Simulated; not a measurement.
# Si3MoPt2: one candidate of a structure search

The task: take a trial cell of Si3MoPt2 to zero force and stress.

Method: DFT PBE, scalar-relativistic, plane waves, PAW.

## 1. The starting structure

Symmetry: P-6m2, No. 187, hexagonal system. The conventional cell has a = 3.798 Å, b = 3.798 Å, c = 7.466 Å, α = 90.00°, β = 90.00°, γ = 120.00°. Si (site symmetry 3m) is surrounded by 1 Si at 2.30 Å and 6 Pt at 2.48 Å. Si (site symmetry -6m2) is surrounded by 3 Mo at 2.19 Å. Around Mo (site symmetry -6m2) lie 3 Si at 2.19 Å. Pt (site symmetry -6m2) has 3 Pt at 2.19 Å and 6 Si at 2.48 Å as nearest neighbours.

Structure file:

```
CELL_PARAMETERS angstrom
3.79812 0.00000 0.00000
-1.89906 3.28927 0.00000
0.00000 0.00000 7.46619
ATOMIC_POSITIONS crystal
Si 0.33333 0.66667 0.34579
Si 0.33333 0.66667 0.65421
Si 0.00000 0.00000 0.00000
Mo 0.66667 0.33333 0.00000
Pt 0.00000 0.00000 0.50000
Pt 0.66667 0.33333 0.50000
```

Recipe of the guess: random cell by space group and Wyckoff sites (P-6m2, No. 187). Lengths come from tabulated atomic sizes and are only a guess.

## 2. A first look at the guess

The input, input.yaml:

```yaml
crystal:
  lattice:
    - [3.79812394, 0.0, 0.0]
    - [-1.89906197, 3.28927182, 0.0]
    - [0.0, 0.0, 7.46618521]
  atoms:
    - { symbol: Si, position: [0.33333333, 0.66666667, 0.34578662] }
    - { symbol: Si, position: [0.33333333, 0.66666667, 0.65421338] }
    - { symbol: Si, position: [0.0, 0.0, 0.0] }
    - { symbol: Mo, position: [0.66666667, 0.33333333, 0.0] }
    - { symbol: Pt, position: [0.0, 0.0, 0.5] }
    - { symbol: Pt, position: [0.66666667, 0.33333333, 0.5] }
basis:
  ecutwfc: 420
kpoints:
  mp_grid: { grid: [6, 6, 4] }
hamiltonian:
  xc: pbe
scf:
  occupations: { method: gaussian, width: 0.1 }
  lower_state_search: "off"
output:
  forces: true
  stress: true
  eigenvalues: true
```

Started as:

```sh
dft run input.yaml --threads 1 --pin off --max-ram 2560MiB --backend cpu --events-out ev --progress --plain --runs-dir out
```

The program printed (excerpt; [...] marks lines left out):

```text
Warning: RAYON_NUM_THREADS=1 ignored (pool sized by the plan → 1); use --threads N
[...]
Pseudopotentials: kind: paw
Pseudopotential: Si, paw, valence charge 4, recommended cutoff 420 eV (normal), Si.paw
Pseudopotential: Mo, paw, valence charge 14, recommended cutoff 420 eV (normal), Mo.paw
Pseudopotential: Pt, paw, valence charge 18, recommended cutoff 420 eV (normal), Pt.paw
Functional definition: PBE
[...]
Crystal: 6 atoms, lattice volume = 93.276 Å³
Basis set: ecut = 420 eV, 1813 PW (Γ), exchange–correlation on 54×54×100 points (8 copies of the dense FFT grid, shifted against one another)
Bands: 38, of which v1, the nominal top of the filled ones, is band 31 counted from 1 (30 counted from 0)
[...]
SCF converged after 8 iterations
Free energy (F): -31897.825892 eV
[...]
E sigma→0 (E₀):  -31897.810859 eV
Entropy (-TS):   -0.030065 eV (-5.011 meV/atom)
Fermi energy:    16.152136 eV
[...]
--- Forces (eV/Å), atoms counted from 1 ---
  atom   1  Si     0.00000000    -0.00000000    -6.46244639
  atom   2  Si     0.00000000     0.00000000     6.46244639
  atom   3  Si    -0.00000000    -0.00000000     0.00000000
  atom   4  Mo     0.00000000     0.00000000    -0.00000000
  atom   5  Pt     0.00000000    -0.00000000     0.00000000
  atom   6  Pt     0.00000000     0.00000000    -0.00000000
[...]
--- Stress (GPa, compression-positive) ---
      102.629918      -0.000000       0.000000
       -0.000000     102.629918       0.000000
        0.000000       0.000000       8.320046
  P = ⅓ Tr σ = 71.1933 GPa (711.933 kbar)
--- Band table (eV; the first three rows and the last of 21) ---
[...]
```

Wall time 5.9 s (1 thread of Arm Neoverse V2, shared host); peak memory 0.34 GiB.

From the probe: pressure 71.2 GPa, largest force 6.46 eV/Å, gap on this mesh none (metal). A cheap, loose relaxation comes first.

(Continued in part 2 of 4.)
